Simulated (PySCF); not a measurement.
# FeCl4 (-2): ligand-field states, part 3 of 3

PySCF 2.14.0. Atoms count from 0. Earlier steps stand in the parts before.

### 8 Ligand-field states: state-averaged CASSCF (angle to the S4 axis at 80°) in water

Job settings and geometry (Å):

```
{"job": {"kind": "lf", "basis": {"metal": "x2c-TZVPall", "ligand": "x2c-SVPall"}, "nevpt": true, "solvent": "water", "reuse": true}, "charge": -2, "metal": "Fe", "open_shell": "d6"}
Fe     0.000000     0.000000     0.000000
Cl     1.650383     1.650383     0.411546
Cl    -1.650383    -1.650383     0.411546
Cl    -1.650383     1.650383    -0.411546
Cl     1.650383    -1.650383    -0.411546
```

Method: state-averaged CASSCF of the metal d shell, SC-NEVPT2 on the averaged canonical orbitals, state-interaction spin-orbit coupling.

The program printed:

```text
basis functions 120, electrons 96, active (6e, 5o)
start from the orbitals of the previous structure
stage 1: DIIS on the effective Fock matrix, level shift 0.30
cycle   1  E = -3113.8061139191  dE = -3.114e+03  max|g| = 1.053e+00
cycle   2  E = -3114.5751293094  dE = -7.690e-01  max|g| = 3.366e-01
cycle   3  E = -3114.6538059588  dE = -7.868e-02  max|g| = 1.129e-01
cycle   4  E = -3114.5967442050  dE =  5.706e-02  max|g| = 2.158e-01
cycle   5  E = -3114.5499670847  dE =  4.678e-02  max|g| = 2.349e-01
cycle   6  E = -3114.5436916199  dE =  6.275e-03  max|g| = 2.450e-01
cycle   7  E = -3114.5508827750  dE = -7.191e-03  max|g| = 2.300e-01
cycle   8  E = -3114.5542417545  dE = -3.359e-03  max|g| = 2.283e-01
cycle   9  E = -3114.5581722292  dE = -3.930e-03  max|g| = 2.241e-01
cycle  10  E = -3114.5449751534  dE =  1.320e-02  max|g| = 2.653e-01
cycle  11  E = -3114.5284416468  dE =  1.653e-02  max|g| = 2.822e-01
cycle  12  E = -3114.5078635886  dE =  2.058e-02  max|g| = 3.002e-01
cycle  13  E = -3114.4994166188  dE =  8.447e-03  max|g| = 3.201e-01
cycle  14  E = -3113.5581702356  dE =  9.412e-01  max|g| = 7.744e-01
cycle  15  E = -3113.1646754364  dE =  3.935e-01  max|g| = 9.459e-01
stage 2: quasi-Newton rotations from the point of smallest gradient
cycle  17  E = -3114.6972361460  dE = -4.343e-02  max|g| = 4.237e-02
cycle  18  E = -3114.6995411188  dE = -2.305e-03  max|g| = 6.249e-02
cycle  19  E = -3114.7009664642  dE = -1.425e-03  max|g| = 4.825e-03
cycle  20  E = -3114.7010062023  dE = -3.974e-05  max|g| = 2.021e-03
cycle  21  E = -3114.7010112706  dE = -5.068e-06  max|g| = 4.654e-04
cycle  22  E = -3114.7010117358  dE = -4.652e-07  max|g| = 1.082e-04
cycle  23  E = -3114.7010117674  dE = -3.162e-08  max|g| = 2.917e-05
cycle  24  E = -3114.7010117700  dE = -2.557e-09  max|g| = 9.253e-06
converged average energy = -3114.7010117700

 mult deg   label        CASSCF/cm-1   NEVPT2/cm-1
   5   1   5A1                 0.0           0.0
   5   2   5E               1545.5        2084.7
   5   1   5B1              3598.2        4136.2
   5   1   5B2             10046.6       12803.3
   3   1   3A2             17605.5       13754.7
   3   2   3E              18191.0       14785.2
   3   1   3B1             20536.9       17850.6
   3   2   3E              21894.3       20347.5
   3   1   3A1             22315.5       21255.1
   3   1   3B1             24796.8       22937.1
   3   1   3B2             24190.0       22993.2
   3   2   3E              25189.3       23016.8
   3   2   3E              24277.0       23544.1
   3   1   3A2             24274.0       23617.8
   1   1   1B2             28437.7       24653.6
   3   1   3A2             26963.4       24785.5
   3   2   3E              26893.2       24836.0
   1   2   1E              28878.7       25403.1
   1   1   1A1             28970.8       25675.3
   1   1   1B1             29209.7       25764.4
   3   1   3B2             27690.4       25947.7
   3   1   3A1             28028.0       25953.6
   3   2   3E              29320.2       27346.8
   3   1   3B1             29237.9       27425.9
   3   2   3E              30295.1       29147.3
   3   1   3A1             31660.2       30196.1
   1   1   1A1             33105.0       30269.3
   1   2   1E              32937.3       30439.4
   3   1   3A2             30735.4       31000.4
   1   1   1B1             33068.5       31165.2
   1   1   1B2             33432.5       31665.5
   1   1   1B1             37814.3       31931.9
   1   2   1E              33807.9       32731.0
   3   1   3B1             36185.8       32877.2
   3   1   3A2             33527.1       33074.0
   3   2   3E              33103.1       33095.7
   1   1   1A2             34015.3       33179.3
   1   1   1A1             36176.4       33311.3
   3   1   3B2             33706.9       34047.6
   1   1   1A2             37600.2       35982.4
   3   2   3E              38660.7       36347.6
   1   2   1E              38597.2       37318.3
   1   1   1B1             40259.8       38991.1
   3   1   3A1             40667.0       39246.3
   3   1   3B2             41026.4       39514.6
   1   2   1E              45105.1       39783.6
   1   1   1B2             40251.1       40363.2
   1   1   1A1             43093.1       40611.0
   1   1   1B2             45605.3       41080.0
   1   2   1E              46890.5       41103.5
   1   2   1E              41038.3       41527.5
   1   1   1A1             41374.1       42284.8
   1   1   1A1             48794.8       45260.7
   1   1   1B1             51803.6       46544.6
   1   1   1B2             52670.2       48349.8
   1   2   1E              54393.5       50092.5
   3   2   3E              57303.7       50829.7
   1   1   1A2             55156.2       50995.5
   3   2   3E              58877.1       52007.4
   3   1   3A2             59864.0       52738.3

spin-orbit levels / cm-1
      0.00  x1  5A1 0.97 5E 0.03
     14.42  x2  5A1 0.97
     58.41  x1  5A1 0.98
     58.57  x1  5A1 0.98
   1959.06  x2  5E 0.99
   2066.60  x1  5E 0.97
   2087.83  x1  5E 0.98
   2184.21  x2  5E 0.98
   2259.68  x1  5E 0.99
   2323.81  x1  5E 0.96 5A1 0.03
   2395.82  x2  5E 0.99
   4201.32  x1  5B1 0.99
   4201.40  x1  5B1 0.99
   4238.95  x2  5B1 0.99
   4251.28  x1  5B1 0.99
  12887.18  x1  5B2 1.00
  12888.48  x2  5B2 1.00
  12892.32  x1  5B2 0.99
  12892.50  x1  5B2 1.00
  13689.52  x1  3A2 0.89 3E 0.11
  13744.25  x2  3A2 0.92 3E 0.08
  14653.95  x1  3E 0.98
  14714.65  x1  3E 1.00
  14968.04  x2  3E 0.91 3A2 0.08
  15047.98  x1  3E 1.00
  15165.07  x1  3E 0.89 3A2 0.11
  17924.50  x2  3B1 0.98
  17942.76  x1  3B1 0.97
  20300.90  x1  3E 0.99
  20340.10  x1  3E 0.98
```

Run time: 8.2 s. Hardware: 1 thread of Arm Neoverse V1, shared host; peak memory 0.33 GiB.

In short:

| quantity | value |
| --- | --- |
| spin-orbit constant ζ | 396 cm⁻¹ |

Powder susceptibility:

| T (K) | χT (cm³ K/mol) | μ(eff) |
| --- | --- | --- |
| 2 | 0.733 | 2.42 |
| 20 | 3.277 | 5.12 |
| 100 | 3.613 | 5.38 |
| 300 | 3.689 | 5.43 |

### 9 Ligand-field states: state-averaged CASSCF (angle to the S4 axis at 90°) in water

Job settings and geometry (Å):

```
{"job": {"kind": "lf", "basis": {"metal": "x2c-TZVPall", "ligand": "x2c-SVPall"}, "nevpt": true, "solvent": "water", "reuse": true}, "charge": -2, "metal": "Fe", "open_shell": "d6"}
Fe     0.000000     0.000000     0.000000
Cl     1.675843     1.675843     0.000000
Cl    -1.675843    -1.675843     0.000000
Cl    -1.675843     1.675843     0.000000
Cl     1.675843    -1.675843     0.000000
```

Method: state-averaged CASSCF of the metal d shell, SC-NEVPT2 on the averaged canonical orbitals, state-interaction spin-orbit coupling.

The program printed:

```text
basis functions 120, electrons 96, active (6e, 5o)
start from the orbitals of the previous structure
stage 1: DIIS on the effective Fock matrix, level shift 0.30
cycle   1  E = -3113.2073238316  dE = -3.113e+03  max|g| = 1.557e+00
cycle   2  E = -3114.4705198690  dE = -1.263e+00  max|g| = 5.322e-01
cycle   3  E = -3114.6130240054  dE = -1.425e-01  max|g| = 1.856e-01
cycle   4  E = -3114.5451867410  dE =  6.784e-02  max|g| = 2.661e-01
cycle   5  E = -3114.4823498474  dE =  6.284e-02  max|g| = 3.191e-01
cycle   6  E = -3114.4884278835  dE = -6.078e-03  max|g| = 3.058e-01
cycle   7  E = -3114.5182370531  dE = -2.981e-02  max|g| = 2.834e-01
cycle   8  E = -3114.5397677942  dE = -2.153e-02  max|g| = 2.642e-01
cycle   9  E = -3114.5628277525  dE = -2.306e-02  max|g| = 2.367e-01
cycle  10  E = -3114.5946739454  dE = -3.185e-02  max|g| = 2.103e-01
cycle  11  E = -3114.6504232967  dE = -5.575e-02  max|g| = 1.486e-01
cycle  12  E = -3114.6845792129  dE = -3.416e-02  max|g| = 5.141e-02
cycle  13  E = -3114.6418314309  dE =  4.275e-02  max|g| = 1.510e-01
cycle  14  E = -3114.5986145227  dE =  4.322e-02  max|g| = 1.863e-01
cycle  15  E = -3114.5340454931  dE =  6.457e-02  max|g| = 2.261e-01
stage 2: quasi-Newton rotations from the point of smallest gradient
cycle  17  E = -3114.6913867568  dE = -6.808e-03  max|g| = 3.402e-02
cycle  18  E = -3114.6916356559  dE = -2.489e-04  max|g| = 2.267e-02
cycle  19  E = -3114.6918537893  dE = -2.181e-04  max|g| = 9.001e-04
cycle  20  E = -3114.6918569328  dE = -3.144e-06  max|g| = 4.587e-04
cycle  21  E = -3114.6918574097  dE = -4.769e-07  max|g| = 1.396e-04
cycle  22  E = -3114.6918574461  dE = -3.640e-08  max|g| = 3.458e-05
cycle  23  E = -3114.6918574500  dE = -3.834e-09  max|g| = 7.910e-06
converged average energy = -3114.6918574500

 mult deg   label        CASSCF/cm-1   NEVPT2/cm-1
   5   1   5A1g                0.0           0.0
   5   2   5Eg              1490.7        2026.0
   5   1   5B2g             4100.0        4719.2
   3   1   3A2g            17039.4       12868.8
   3   2   3Eg             17463.6       13707.2
   5   1   5B1g            11305.1       14409.5
   3   1   3B2g            19796.0       16574.2
   3   2   3Eg             21699.3       19927.7
   3   1   3A1g            22385.9       21308.7
   3   2   3Eg             25346.1       23108.3
   3   1   3B1g            24345.6       23175.9
   3   1   3B2g            24921.0       23226.8
   3   2   3Eg             24317.4       23569.2
   3   1   3A2g            24326.4       23718.8
   1   1   1B1g            27946.5       23880.9
   1   2   1Eg             28234.1       24454.4
   1   1   1A1g            28179.0       24551.7
   3   2   3Eg             26773.0       24743.4
   3   1   3A2g            27233.1       25027.0
   1   1   1B2g            28858.3       25078.6
   3   1   3B1g            27537.2       25617.0
   3   1   3A1g            28149.4       26071.6
   3   2   3Eg             29731.4       27751.6
   3   1   3B2g            29652.4       27898.5
   3   2   3Eg             30653.6       29395.8
   1   1   1A1g            32997.4       29822.6
   1   2   1Eg             32908.3       30148.5
   1   1   1B2g            32951.1       30596.1
   3   1   3A1g            32222.1       30772.7
   1   1   1B2g            37359.7       31452.8
   1   1   1B1g            33576.5       31850.9
   3   1   3A2g            31616.9       32169.3
   1   2   1Eg             33790.7       32710.7
   1   1   1A2g            33920.5       33054.9
   1   1   1A1g            36237.2       33264.1
   3   1   3B2g            36480.0       33273.0
   3   1   3A2g            34465.5       34251.6
   3   2   3Eg             34104.5       34378.7
   3   1   3B1g            34820.3       35521.0
   1   1   1A2g            37990.0       36412.8
   3   2   3Eg             39210.8       37235.9
   1   2   1Eg             39127.3       37695.7
   1   2   1Eg             45197.3       39870.6
   1   1   1B2g            41002.5       40135.1
   1   1   1B1g            40955.8       40752.5
   3   1   3A1g            41757.5       40777.0
   3   1   3B1g            42011.8       40840.7
   1   1   1A1g            43595.1       41299.9
   1   2   1Eg             46824.3       41443.3
   1   1   1B1g            45764.9       41724.6
   1   2   1Eg             41819.6       42361.3
   1   1   1A1g            42206.1       43344.9
   1   1   1A1g            49895.1       46629.2
   1   1   1B2g            52071.0       46855.1
   1   1   1B1g            53444.0       49401.7
   1   2   1Eg             55054.3       50909.0
   3   2   3Eg             57448.8       51097.4
   1   1   1A2g            55996.5       51966.4
   3   2   3Eg             59025.4       52485.3
   3   1   3A2g            60264.8       53297.8

spin-orbit levels / cm-1
      0.00  x1  5A1g 0.96 5Eg 0.03
     14.81  x2  5A1g 0.97
     60.06  x1  5A1g 0.98
     60.19  x1  5A1g 0.98
   1903.19  x2  5Eg 1.00
   2015.94  x1  5Eg 0.98
   2031.01  x1  5Eg 0.98
   2131.23  x2  5Eg 0.98
   2206.32  x1  5Eg 1.00
   2272.24  x1  5Eg 0.96 5A1g 0.03
   2342.63  x2  5Eg 0.98
   4785.20  x1  5B2g 0.99
   4785.22  x1  5B2g 0.99
   4818.89  x2  5B2g 0.99
   4829.96  x1  5B2g 0.99
  12775.74  x1  3A2g 0.85 3Eg 0.14
  12839.19  x2  3A2g 0.88 3Eg 0.11
  13575.72  x1  3Eg 0.98
  13643.84  x1  3Eg 1.00
  13913.92  x2  3Eg 0.88 3A2g 0.11
  13970.35  x1  3Eg 0.99
  14120.14  x1  3Eg 0.84 3A2g 0.14
  14492.54  x1  5B1g 1.00
  14494.54  x2  5B1g 0.99
  14500.91  x1  5B1g 0.99
  14501.35  x1  5B1g 0.99
  16663.28  x2  3B2g 0.98
  16687.80  x1  3B2g 0.98
  19872.44  x1  3Eg 0.99
  19915.57  x1  3Eg 0.99
```

It took 8 s on 1 thread of Arm Neoverse V1, shared host; peak memory 0.33 GiB.

In short:

| quantity | value |
| --- | --- |
| spin-orbit constant ζ | 396 cm⁻¹ |

Powder susceptibility:

| T (K) | χT (cm³ K/mol) | μ(eff) |
| --- | --- | --- |
| 2 | 0.717 | 2.39 |
| 20 | 3.279 | 5.12 |
| 100 | 3.629 | 5.39 |
| 300 | 3.707 | 5.45 |

### 10 Ligand field across the series

From the NEVPT2 states (cm⁻¹; the spread is that of the fitted one-electron ligand-field levels):

| step | setting | ground state | next state | orbital spread | Racah B | ζ | μ(eff), 300 K |
| --- | --- | --- | --- | --- | --- | --- | --- |
| 2 | as given | 5E | 5T2 at 2888 | 2581 | 925 | 394 | 5.30 |
| 3 | angle to the S4 axis at 45 | 5B1 | 5A1 at 1250 | 4226 | 928 | 394 | 5.53 |
| 4 | angle to the S4 axis at 50 | 5B1 | 5A1 at 686 | 3412 | 926 | 394 | 5.37 |
| 5 | angle to the S4 axis at 60 | 5A1 | 5B1 at 888 | 4284 | 927 | 394 | 5.33 |
| 6 | angle to the S4 axis at 65 | 5A1 | 5B1 at 1802 | 6110 | 932 | 394 | 5.36 |
| 7 | angle to the S4 axis at 72 | 5A1 | 5E at 2241 | 8709 | 946 | 395 | 5.40 |
| 8 | angle to the S4 axis at 80 | 5A1 | 5E at 2085 | 11327 | 965 | 396 | 5.43 |
| 9 | angle to the S4 axis at 90 | 5A1g | 5Eg at 2026 | 12758 | 978 | 396 | 5.45 |

### 11 Outcome

The summary covers parts 1 to 3.

| quantity | value |
| --- | --- |
| spin-orbit constant ζ (step 2, state-averaged CASSCF in water) | 394 cm⁻¹ |
| ground multiplicity, μ(eff) at 300 K (step 2, 4 donors at 2.37 Å) | 5, 5.30 μB |
| ground multiplicity, μ(eff) at 300 K (step 3, 4 donors at 2.37 Å) | 5, 5.53 μB |
| ground multiplicity, μ(eff) at 300 K (step 4, 4 donors at 2.37 Å) | 5, 5.37 μB |
| ground multiplicity, μ(eff) at 300 K (step 5, 4 donors at 2.37 Å) | 5, 5.33 μB |
| ground multiplicity, μ(eff) at 300 K (step 6, 4 donors at 2.37 Å) | 5, 5.36 μB |
| ground multiplicity, μ(eff) at 300 K (step 7, 4 donors at 2.37 Å) | 5, 5.40 μB |
| ground multiplicity, μ(eff) at 300 K (step 8, 4 donors at 2.37 Å) | 5, 5.43 μB |
| ground multiplicity, μ(eff) at 300 K (step 9, 4 donors at 2.37 Å) | 5, 5.45 μB |

What this shows: In step 2, χT goes from 0.53 at 2 K to 3.52 cm³ K/mol at 300 K, as higher levels fill or mix in. The spread of the ligand-field levels runs from 2581 cm⁻¹ (as given) to 12758 cm⁻¹ (angle to the S4 axis at 90); μ(eff) at 300 K: 5.30 to 5.53 μB.
